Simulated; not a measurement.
# TiO2 (R-3m): run that restarts from a saved state in Python

Aim: a run that restarts from a saved state, for TiO2 (R-3m), run from a script.

Computed with the Python package of the program. Level of theory: DFT LDA, plane waves, PAW.

### 1 The structure

The structure is trigonal, space group R-3m (No. 166). The conventional cell has a = 2.995 Å, b = 2.995 Å, c = 20.945 Å, α = 90.00°, β = 90.00°, γ = 120.00°. Ti (site symmetry -3m) is surrounded by 6 O at 1.98 Å. O (site symmetry 3m) is surrounded by 3 Ti at 1.98 Å.

tio2.xyz, read by the script:

```xyz
3
Lattice="1.4973312 0.86448457 6.98154439 -1.4973312 0.86448457 6.98154439 0.0 -1.72896914 6.98154439" Properties=species:S:1:pos:R:3 pbc="T T T"
Ti    0.00000000    0.00000000    0.00000000
O    -0.00000000   -0.00000000   12.99545372
O     0.00000000   -0.00000000    7.94917947
```

### 2 The script

File run_restart.py:

```python
# -*- coding: utf-8 -*-
"""A run of TiO2 that can be started again."""

import warnings

import dft as az

warnings.simplefilter("ignore", az.DeckWarning)

system = az.Crystal.from_extxyz("tio2.xyz")

calculation = (
    system.calculation()
    .functional("LDA")
    .kpoints(9, 9, 9, center="gamma")
    .occupations(az.OccupationsMethod.FIXED)
    .eigensolver("davidson", mixed_precision=False)
    .forces()
    .checkpoint(write="ground.run")
)
with az.exiting_at_sigterm():
    out = calculation.run(threads=1, resume=True)
print("returned:", type(out).__name__)
print(f"F = {out.report['free_energy_ev']:.5f} eV, {out.report['n_iterations']} iterations")
```

### 3 The input behind the calls

The package turns the script's settings into the engine's input:

```yaml
crystal:
  lattice:
    - [1.4973312, 0.86448457, 6.98154439]
    - [-1.4973312, 0.86448457, 6.98154439]
    - [0.0, -1.72896914, 6.98154439]
  atoms:
    - { symbol: Ti, position: [0.0, 0.0, 0.0] }
    - { symbol: O, position: [0.6204670005208786, 0.6204670005208786, 0.6204670005208786] }
    - { symbol: O, position: [0.37953300043402, 0.37953300043402, 0.37953300043402] }
kpoints:
  mp_grid:
    grid: [9, 9, 9]
    shift: [0.0, 0.0, 0.0]
hamiltonian:
  xc: lda
scf:
  occupations:
    method: fixed
  eigensolver:
    kind: davidson
    mixed_precision: false
output:
  forces: true
checkpoint:
  write: ground.run
```

### 4 Launch

Command:

```console
$ python run_restart.py
```

The log of the run:

```text
returned: RunOutcome
F = -3564.58127 eV, 7 iterations
```

Command:

```console
$ python run_restart.py
```

The log of the run:

```text
returned: CompletedStep
F = -3564.58127 eV, 7 iterations
```

Run time: 5.3 s. Hardware: 1 thread of Arm Neoverse V1, shared host; peak memory 0.38 GiB. That is for all launches together.

### 5 What the engine kept of the run

From the engine's report, whether the script printed it or not:

```csv
item,value
SCF cycles in all,7
k-points solved,85
plane waves,1031
bands,16
valence electrons,24
free energy (eV),-3564.58127
Fermi level (eV),0.976
"lowest empty less highest filled level on the mesh, by band count (eV)",2.655
```

### 6 What came out

```
       quantity                               value
    free energy  -3564.5813 eV (-1188.1938 eV/atom)
gap on the mesh                             2.66 eV
  largest force                          0.833 eV/Å
```

**Reading.** On the mesh the gap is 2.66 eV; the true edges may lie between its points. Semilocal functionals usually give gaps below the measured ones. Forces reach 0.83 eV/Å, so the atoms aren't at rest. Reading the output:
- The run is spin-unpolarised.
- This cell is a computed structure, which may not be the phase found in nature.
